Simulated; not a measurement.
# Ti3Se: a trial structure relaxed

Aim: relax Ti3Se from this start, A15 type (Pm-3n, No. 223), and see where it ends.

Method: DFT PBE, scalar-relativistic, plane waves, PAW.

### 1 The structure to begin with

Symmetry: Pm-3n, No. 223, cubic system. Conventional cell: a = 5.233 Å, b = 5.233 Å, c = 5.233 Å, α = 90.00°, β = 90.00°, γ = 90.00°. Ti (site symmetry -4m2) is surrounded by 2 Ti at 2.62 Å and 4 Se at 2.93 Å. Around Se (site symmetry m-3) lie 12 Ti at 2.93 Å.

Structure file:

```
CELL_PARAMETERS angstrom
5.23333 0.00000 0.00000
0.00000 5.23333 0.00000
0.00000 0.00000 5.23333
ATOMIC_POSITIONS crystal
Ti 0.00000 0.50000 0.25000
Ti 0.00000 0.50000 0.75000
Ti 0.25000 0.00000 0.50000
Ti 0.75000 0.00000 0.50000
Ti 0.50000 0.75000 0.00000
Ti 0.50000 0.25000 0.00000
Se 0.00000 0.00000 0.00000
Se 0.50000 0.50000 0.50000
```

### 2 Quick check of gap, pressure and forces

File input.yaml:

```yaml
crystal:
  lattice:
    - [5.2333322551, 0.0, 0.0]
    - [0.0, 5.2333322551, 0.0]
    - [0.0, 0.0, 5.2333322551]
  atoms:
    - { symbol: Ti, position: [0.0, 0.5, 0.25], spin: 1.0 }
    - { symbol: Ti, position: [0.0, 0.5, 0.75], spin: 1.0 }
    - { symbol: Ti, position: [0.25, 0.0, 0.5], spin: 1.0 }
    - { symbol: Ti, position: [0.75, 0.0, 0.5], spin: 1.0 }
    - { symbol: Ti, position: [0.5, 0.75, 0.0], spin: 1.0 }
    - { symbol: Ti, position: [0.5, 0.25, 0.0], spin: 1.0 }
    - { symbol: Se, position: [0.0, 0.0, 0.0] }
    - { symbol: Se, position: [0.5, 0.5, 0.5] }
basis:
  ecutwfc: 420
kpoints:
  mp_grid: { grid: [4, 4, 4] }
hamiltonian:
  xc: pbe
scf:
  occupations: { method: gaussian, width: 0.1 }
  lower_state_search: "off"
output:
  forces: true
  stress: true
  eigenvalues: true
  populations: true
magnetization:
  spin_polarized: true
```

Run with:

```sh
$ dft run input.yaml --threads 1 --pin off --max-ram 2560MiB --backend cpu --events-out ev --progress --plain --runs-dir out
```

What it wrote, shortened:

```text
[...]
SCF converged after 19 iterations
Magnetization: 0.0000 μB (52.0000 up, 52.0000 down)
Absolute magnetization: 0.0000 μB (∫|ρ↑−ρ↓|, with the PAW one-centre terms)
Spin contamination: 0.0000 ħ² per cell (⟨S²⟩ above its minimum at these occupations)
[...]
Free energy (F): -25938.660010 eV
[...]
E sigma→0 (E₀):  -25938.631303 eV
Entropy (-TS):   -0.057414 eV (-7.177 meV/atom)
Fermi energy:    13.383517 eV
[...]
--- Forces (eV/Å), atoms counted from 1 ---
  atom   1  Ti     0.00000000    -0.00000000     0.00000000
  atom   2  Ti     0.00000000    -0.00000000     0.00000000
  atom   3  Ti    -0.00000000    -0.00000000     0.00000000
[...]
  atom   7  Se     0.00000000     0.00000000     0.00000000
  atom   8  Se     0.00000000     0.00000000    -0.00000000
[...]
--- Stress (GPa, compression-positive) ---
      -10.168501       0.000000       0.000000
        0.000000     -10.168501       0.000000
        0.000000       0.000000     -10.168501
  P = ⅓ Tr σ = -10.1685 GPa (-101.685 kbar)
--- Band table (eV; the first three rows and the last of 20) ---
[...]
--- Löwdin populations: 8 sites ---
  site symbol       q [e]    m [muB]
     0     Ti     11.7465     0.0000
     1     Ti     11.7465     0.0000
     2     Ti     11.7465     0.0000
     3     Ti     11.7465     0.0000
     4     Ti     11.7465     0.0000
     5     Ti     11.7465     0.0000
     6     Se     16.2632    -0.0000
     7     Se     16.2632    -0.0000
  spilling = 0.009561 (of n_electrons = 104.000000)
```

Wall time 13 s (1 thread of Intel Xeon 6975P-C (Granite Rapids), shared host); peak memory 0.53 GiB.

Site by site:

```csv
atom,Löwdin electrons
Ti1,11.75
Ti2,11.75
Ti3,11.75
Ti4,11.75
Ti5,11.75
Ti6,11.75
Se7,16.26
Se8,16.26
```

The Löwdin counts miss 1.00 of the 104 electrons, which the atomic orbitals do not span, so they are no charges.

The probe gives pressure -10.2 GPa, largest force 0.00 eV/Å, gap on this mesh none (metal). Stress or forces are large, so a loose relaxation on a coarse mesh comes first.

(Part 1 of 3 ends here.)
